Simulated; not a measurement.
Born–Oppenheimer molecular dynamics of a periodic cell of 28 atoms, BW12C12F3 (surface WC(001), adsorbate BF3, incident energy 0.4 eV, 20° from the normal). It starts from an unrelaxed structure (largest force component 5.35 eV/Å).

Level of theory: DFT PBE, scalar-relativistic, plane waves, PAW. Settings: accuracy low, PAW set soft_1, cutoff 420 eV, k mesh 2x2x1, fermi-dirac smearing 0.15 eV, no spin polarisation.

```json
{
 "ensemble": "NVE (velocity Verlet)",
 "time step": "1.5 fs",
 "steps asked": "210",
 "starting velocities": "zero, but for any typed in the input",
 "atoms held": "1, 2, 7, 8, 13, 14, 19, 20",
 "seed": "97742"
}
```

Frames 15 fs apart, positions in Å, forces in eV/Å.

Velocities at 15.0 fs (Å/ps):

```
W 0.00 0.00 0.00
C 0.00 0.00 0.00
W 0.00 0.00 0.01
C 0.00 -0.01 -7.37
W 0.00 0.00 3.06
C 0.02 0.03 -31.28
W 0.00 0.00 0.00
C 0.00 0.00 0.00
W 0.00 0.00 0.01
C 0.00 0.00 -7.38
W 0.00 0.00 3.06
C 0.02 -0.01 -31.32
W 0.00 0.00 0.00
C 0.00 0.00 0.00
W 0.00 0.00 0.01
C 0.00 0.00 -7.37
W 0.00 0.00 3.06
C -0.02 0.01 -31.31
W 0.00 0.00 0.00
C 0.00 0.00 0.00
W 0.00 0.00 0.01
C 0.00 0.01 -7.37
W 0.00 0.00 3.06
C -0.02 -0.03 -31.29
B 3.65 0.00 8.70
F 4.96 -1.03 -13.60
F 3.89 1.65 -13.60
F 2.10 -0.62 -13.60
```

```xyz
28
Lattice="5.7513 0.0000 0.0000 -2.8757 4.9808 0.0000 0.0000 0.0000 22.0429" Properties=species:S:1:pos:R:3:forces:R:3 time_fs=15.0 energy_less_start_eV=-3.204 T=1383
W 0.000 0.000 1.000 0.00 0.00 0.44
C 1.438 0.830 2.409 0.00 0.00 -1.19
W 0.000 0.000 3.818 0.00 0.00 -0.37
C 1.438 0.830 5.152 0.00 0.00 0.23
W 0.000 0.000 6.662 0.00 0.00 -0.17
C 1.438 0.831 7.739 0.00 -0.01 1.07
W -1.438 2.490 1.000 0.00 0.00 0.44
C 0.000 3.321 2.409 0.00 0.00 -1.19
W -1.438 2.490 3.818 0.00 0.00 -0.37
C 0.000 3.321 5.152 0.00 0.00 0.23
W -1.438 2.490 6.662 0.00 0.00 -0.19
C 0.000 3.320 7.738 0.00 0.00 1.08
W 2.876 0.000 1.000 0.00 0.00 0.44
C 4.314 0.830 2.409 0.00 0.00 -1.19
W 2.876 0.000 3.818 0.00 0.00 -0.37
C 4.314 0.830 5.152 0.00 0.00 0.23
W 2.876 0.000 6.662 0.00 0.00 -0.18
C 4.313 0.830 7.738 0.00 0.00 1.07
W 1.438 2.490 1.000 0.00 0.00 0.44
C 2.876 3.321 2.409 0.00 0.00 -1.19
W 1.438 2.490 3.818 0.00 0.00 -0.36
C 2.876 3.321 5.152 0.00 0.00 0.23
W 1.438 2.490 6.662 0.00 0.00 -0.19
C 2.875 3.320 7.739 0.00 0.01 1.07
B -2.138 4.629 12.670 0.00 0.00 -0.87
F -1.085 3.824 12.621 -0.15 0.11 0.29
F -1.968 5.945 12.621 -0.02 -0.19 0.29
F -3.363 4.120 12.621 0.17 0.07 0.29
28
Lattice="5.7513 0.0000 0.0000 -2.8757 4.9808 0.0000 0.0000 0.0000 22.0429" Properties=species:S:1:pos:R:3:forces:R:3 time_fs=30.0 energy_less_start_eV=-1.798 T=845
W 0.000 0.000 1.000 0.00 0.00 0.39
C 1.438 0.830 2.409 0.00 0.00 -1.29
W 0.000 0.000 3.814 0.00 0.00 -0.60
C 1.438 0.830 5.111 0.00 0.00 1.11
W 0.000 0.000 6.688 0.00 0.00 -3.71
C 1.438 0.830 7.643 0.00 0.00 4.10
W -1.438 2.490 1.000 0.00 0.00 0.39
C 0.000 3.321 2.409 0.00 0.00 -1.29
W -1.438 2.490 3.814 0.00 0.00 -0.60
C 0.000 3.321 5.111 0.00 0.00 1.11
W -1.438 2.490 6.688 0.00 0.00 -3.71
C 0.000 3.321 7.642 0.00 0.00 4.10
W 2.876 0.000 1.000 0.00 0.00 0.39
C 4.314 0.830 2.409 0.00 0.00 -1.29
W 2.876 0.000 3.814 0.00 0.00 -0.60
C 4.314 0.830 5.111 0.00 0.00 1.10
W 2.876 0.000 6.688 0.00 0.00 -3.71
C 4.314 0.830 7.643 0.00 0.00 4.10
W 1.438 2.490 1.000 0.00 0.00 0.39
C 2.876 3.321 2.409 0.00 0.00 -1.29
W 1.438 2.490 3.814 0.00 0.00 -0.60
C 2.876 3.321 5.111 0.00 0.00 1.11
W 1.438 2.490 6.688 0.00 0.00 -3.70
C 2.876 3.321 7.643 0.00 0.00 4.10
B -2.084 4.629 12.590 0.00 0.00 -2.14
F -1.034 3.826 12.457 -0.08 0.05 0.71
F -1.913 5.940 12.457 -0.01 -0.09 0.71
F -3.304 4.122 12.457 0.09 0.04 0.71
28
Lattice="5.7513 0.0000 0.0000 -2.8757 4.9808 0.0000 0.0000 0.0000 22.0429" Properties=species:S:1:pos:R:3:forces:R:3 time_fs=45.0 energy_less_start_eV=-0.709 T=428
W 0.000 0.000 1.000 0.00 0.00 0.28
C 1.438 0.830 2.409 0.00 0.00 -1.09
W 0.000 0.000 3.805 0.00 0.00 0.92
C 1.438 0.830 5.221 0.00 0.00 -0.59
W 0.000 0.000 6.685 -0.01 0.00 4.31
C 1.438 0.830 8.066 0.01 0.02 -3.83
W -1.438 2.490 1.000 0.00 0.00 0.27
C 0.000 3.321 2.409 0.00 0.00 -1.09
W -1.438 2.490 3.805 0.00 0.00 0.92
C 0.000 3.321 5.221 0.00 0.00 -0.59
W -1.438 2.490 6.685 0.00 0.00 4.32
C 0.000 3.321 8.065 0.01 -0.01 -3.84
W 2.876 0.000 1.000 0.00 0.00 0.27
C 4.314 0.830 2.409 0.00 0.00 -1.08
W 2.876 0.000 3.805 0.00 0.00 0.92
C 4.314 0.830 5.221 0.00 0.00 -0.59
W 2.876 0.000 6.685 0.01 0.00 4.32
C 4.314 0.830 8.066 -0.01 0.00 -3.84
W 1.438 2.490 1.000 0.00 0.00 0.28
C 2.876 3.321 2.409 0.00 0.00 -1.09
W 1.438 2.490 3.805 0.00 0.00 0.92
C 2.876 3.321 5.221 0.00 0.00 -0.59
W 1.438 2.490 6.685 0.00 0.00 4.32
C 2.876 3.321 8.065 -0.01 -0.01 -3.83
B -2.029 4.629 12.187 0.00 0.00 2.35
F -0.986 3.830 12.354 0.17 -0.13 -0.79
F -1.859 5.932 12.354 0.03 0.21 -0.79
F -3.242 4.126 12.354 -0.20 -0.08 -0.79
28
Lattice="5.7513 0.0000 0.0000 -2.8757 4.9808 0.0000 0.0000 0.0000 22.0429" Properties=species:S:1:pos:R:3:forces:R:3 time_fs=60.0 energy_less_start_eV=-2.961 T=1292
W 0.000 0.000 1.000 0.00 0.00 0.31
C 1.438 0.830 2.409 0.00 0.00 -1.04
W 0.000 0.000 3.807 0.00 0.00 1.45
C 1.438 0.830 5.242 0.00 0.00 -1.06
W 0.000 0.000 6.724 0.01 0.00 2.14
C 1.439 0.832 7.933 -0.01 -0.02 -1.79
W -1.438 2.490 1.000 0.00 0.00 0.31
C 0.000 3.321 2.409 0.00 0.00 -1.04
W -1.438 2.490 3.807 0.00 0.00 1.45
C 0.000 3.321 5.242 0.00 0.00 -1.07
W -1.438 2.490 6.724 0.00 0.00 2.12
C 0.001 3.320 7.930 -0.01 0.01 -1.77
W 2.876 0.000 1.000 0.00 0.00 0.31
C 4.314 0.830 2.409 0.00 0.00 -1.04
W 2.876 0.000 3.807 0.00 0.00 1.45
C 4.314 0.830 5.242 0.00 0.00 -1.06
W 2.876 0.000 6.724 -0.01 0.00 2.12
C 4.313 0.831 7.931 0.01 0.00 -1.77
W 1.438 2.490 1.000 0.00 0.00 0.31
C 2.876 3.321 2.409 0.00 0.00 -1.04
W 1.438 2.490 3.807 0.00 0.00 1.45
C 2.876 3.321 5.242 0.00 0.00 -1.06
W 1.438 2.490 6.724 0.00 0.00 2.12
C 2.874 3.319 7.932 0.01 0.02 -1.78
B -1.974 4.629 12.137 0.00 0.00 0.57
F -0.921 3.821 12.183 -0.18 0.14 -0.20
F -1.801 5.945 12.183 -0.03 -0.23 -0.20
F -3.200 4.121 12.183 0.21 0.09 -0.20
28
Lattice="5.7513 0.0000 0.0000 -2.8757 4.9808 0.0000 0.0000 0.0000 22.0429" Properties=species:S:1:pos:R:3:forces:R:3 time_fs=75.0 energy_less_start_eV=-0.443 T=328
W 0.000 0.000 1.000 0.00 0.00 0.48
C 1.438 0.830 2.409 0.00 0.00 -1.17
W 0.000 0.000 3.822 0.00 0.00 -0.10
C 1.438 0.830 5.131 0.01 0.01 1.18
W 0.000 0.000 6.775 0.01 0.00 -6.11
C 1.438 0.831 7.663 0.00 -0.01 5.72
W -1.438 2.490 1.000 0.00 0.00 0.47
C 0.000 3.321 2.409 0.00 0.00 -1.17
W -1.438 2.490 3.822 0.00 0.00 -0.10
C 0.000 3.321 5.129 0.00 0.00 1.20
W -1.438 2.490 6.775 0.00 0.00 -6.12
C 0.000 3.320 7.662 0.00 0.00 5.73
W 2.876 0.000 1.000 0.00 0.00 0.47
C 4.314 0.830 2.409 0.00 0.00 -1.17
W 2.876 0.000 3.822 0.00 0.01 -0.10
C 4.314 0.830 5.131 -0.01 0.00 1.18
W 2.876 0.000 6.775 0.00 0.00 -6.12
C 4.313 0.830 7.662 0.00 0.00 5.74
W 1.438 2.490 1.000 0.00 0.00 0.47
C 2.876 3.321 2.409 0.00 0.00 -1.17
W 1.438 2.490 3.822 0.00 0.00 -0.10
C 2.876 3.321 5.131 0.00 -0.01 1.19
W 1.438 2.490 6.775 0.00 0.00 -6.11
C 2.875 3.320 7.663 0.00 0.00 5.72
B -1.919 4.629 12.173 0.00 0.00 -2.81
F -0.877 3.828 11.995 0.08 -0.07 0.93
F -1.746 5.933 11.995 0.02 0.10 0.93
F -3.135 4.128 11.995 -0.10 -0.04 0.93
28
Lattice="5.7513 0.0000 0.0000 -2.8757 4.9808 0.0000 0.0000 0.0000 22.0429" Properties=species:S:1:pos:R:3:forces:R:3 time_fs=90.0 energy_less_start_eV=-2.109 T=966
W 0.000 0.000 1.000 0.00 0.00 0.68
C 1.438 0.830 2.409 0.00 0.00 -1.03
W 0.000 0.000 3.839 0.00 0.00 0.33
C 1.438 0.830 5.191 0.00 0.00 0.72
W 0.000 0.000 6.778 -0.02 0.01 2.64
C 1.437 0.828 8.073 0.02 0.04 -3.32
W -1.438 2.490 1.000 0.00 0.00 0.68
C 0.000 3.321 2.409 0.00 0.00 -1.03
W -1.438 2.490 3.839 0.00 0.00 0.33
C 0.000 3.320 5.191 0.00 0.00 0.72
W -1.438 2.491 6.777 0.01 -0.01 2.66
C -0.001 3.321 8.074 0.03 -0.02 -3.36
W 2.876 0.000 1.000 0.00 0.00 0.68
C 4.314 0.830 2.409 0.00 0.00 -1.03
W 2.876 0.000 3.839 0.00 0.00 0.33
C 4.313 0.830 5.191 0.00 0.00 0.71
W 2.875 0.000 6.777 0.02 0.00 2.66
C 4.314 0.830 8.075 -0.02 0.01 -3.36
W 1.438 2.490 1.000 0.00 0.00 0.68
C 2.876 3.321 2.409 0.00 0.00 -1.03
W 1.438 2.490 3.839 0.00 0.00 0.32
C 2.876 3.320 5.191 0.00 0.00 0.72
W 1.438 2.490 6.777 0.00 0.01 2.67
C 2.877 3.322 8.073 -0.03 -0.04 -3.34
B -1.865 4.630 11.796 0.00 0.00 1.19
F -0.819 3.823 11.885 0.03 -0.03 -0.40
F -1.689 5.939 11.886 0.01 0.04 -0.40
F -3.086 4.127 11.886 -0.04 -0.01 -0.40
28
Lattice="5.7513 0.0000 0.0000 -2.8757 4.9808 0.0000 0.0000 0.0000 22.0429" Properties=species:S:1:pos:R:3:forces:R:3 time_fs=105.0 energy_less_start_eV=-1.689 T=805
W 0.000 0.000 1.000 0.00 0.00 0.80
C 1.438 0.830 2.409 0.00 0.00 -0.48
W 0.000 0.000 3.860 0.00 0.00 1.13
C 1.438 0.831 5.353 -0.01 -0.02 -1.81
W 0.000 0.000 6.798 -0.01 0.00 3.39
C 1.439 0.833 8.098 0.00 -0.01 -3.02
W -1.438 2.490 1.000 0.00 0.00 0.80
C 0.000 3.321 2.409 0.00 0.00 -0.48
W -1.438 2.490 3.859 0.00 0.01 1.13
C 0.000 3.320 5.354 -0.01 0.01 -1.85
W -1.438 2.490 6.798 0.00 -0.01 3.40
C 0.002 3.319 8.096 -0.01 0.00 -3.03
W 2.876 0.000 1.000 0.00 0.00 0.80
C 4.314 0.830 2.409 0.00 0.00 -0.48
W 2.876 0.000 3.859 0.00 -0.01 1.13
C 4.313 0.830 5.352 0.01 -0.01 -1.79
W 2.876 0.000 6.798 0.01 0.01 3.40
C 4.313 0.831 8.096 0.00 0.00 -3.03
W 1.438 2.490 1.000 0.00 0.00 0.80
C 2.876 3.321 2.409 0.00 0.00 -0.48
W 1.438 2.490 3.859 0.00 0.00 1.14
C 2.876 3.320 5.353 0.01 0.02 -1.81
W 1.438 2.490 6.798 0.00 -0.01 3.40
C 2.874 3.318 8.097 0.00 0.01 -3.03
B -1.810 4.630 11.604 0.00 -0.01 1.91
F -0.762 3.819 11.739 -0.19 0.14 -0.65
F -1.632 5.942 11.740 -0.03 -0.23 -0.64
F -3.036 4.128 11.740 0.21 0.09 -0.64
28
Lattice="5.7513 0.0000 0.0000 -2.8757 4.9808 0.0000 0.0000 0.0000 22.0429" Properties=species:S:1:pos:R:3:forces:R:3 time_fs=120.0 energy_less_start_eV=-0.957 T=525
W 0.000 0.000 1.000 0.00 0.00 1.10
C 1.438 0.830 2.409 0.00 0.00 -0.46
W 0.000 0.000 3.891 0.00 0.00 -0.39
C 1.437 0.829 5.263 0.01 0.02 -0.13
W 0.000 0.000 6.846 0.06 -0.02 -5.48
C 1.439 0.833 7.751 -0.03 -0.09 5.38
W -1.438 2.490 1.000 0.00 0.00 1.10
C 0.000 3.321 2.409 0.00 0.00 -0.46
W -1.438 2.490 3.890 0.00 0.00 -0.39
C -0.001 3.321 5.260 0.01 -0.01 -0.12
W -1.438 2.490 6.845 0.00 0.05 -5.54
C 0.002 3.319 7.746 -0.06 0.04 5.43
W 2.876 0.000 1.000 0.00 0.00 1.10
C 4.314 0.830 2.409 0.00 0.00 -0.46
W 2.876 0.000 3.890 0.00 0.00 -0.39
C 4.314 0.830 5.264 -0.01 0.01 -0.14
W 2.876 0.000 6.845 -0.06 -0.02 -5.53
C 4.312 0.831 7.746 0.03 -0.01 5.45
W 1.438 2.490 1.000 0.00 0.00 1.10
C 2.876 3.321 2.409 0.00 0.00 -0.46
W 1.438 2.490 3.891 0.00 0.00 -0.38
C 2.877 3.322 5.262 -0.01 -0.02 -0.13
W 1.438 2.490 6.845 0.00 -0.01 -5.60
C 2.873 3.318 7.748 0.06 0.07 5.41
B -1.755 4.630 11.700 0.00 0.00 -2.52
F -0.718 3.824 11.538 0.20 -0.16 0.84
F -1.576 5.931 11.540 0.04 0.25 0.84
F -2.972 4.134 11.539 -0.24 -0.09 0.84
```

Of the whole run (315 fs, mean temperature of the second half 760 K): The conserved energy stayed within 1.1 meV per atom of its start (net change -0.74 meV per atom), so the integration is sound. A run of 0.32 ps of so small a system gives no equilibrium averages. Limits of this set-up: coarse k mesh, slab without dipole correction, no dispersion correction for a molecule that may bind weakly, low accuracy level.

The run took 44 min on 2 threads of Arm Neoverse V1, with other jobs on the host, peak memory 1.6 GiB.
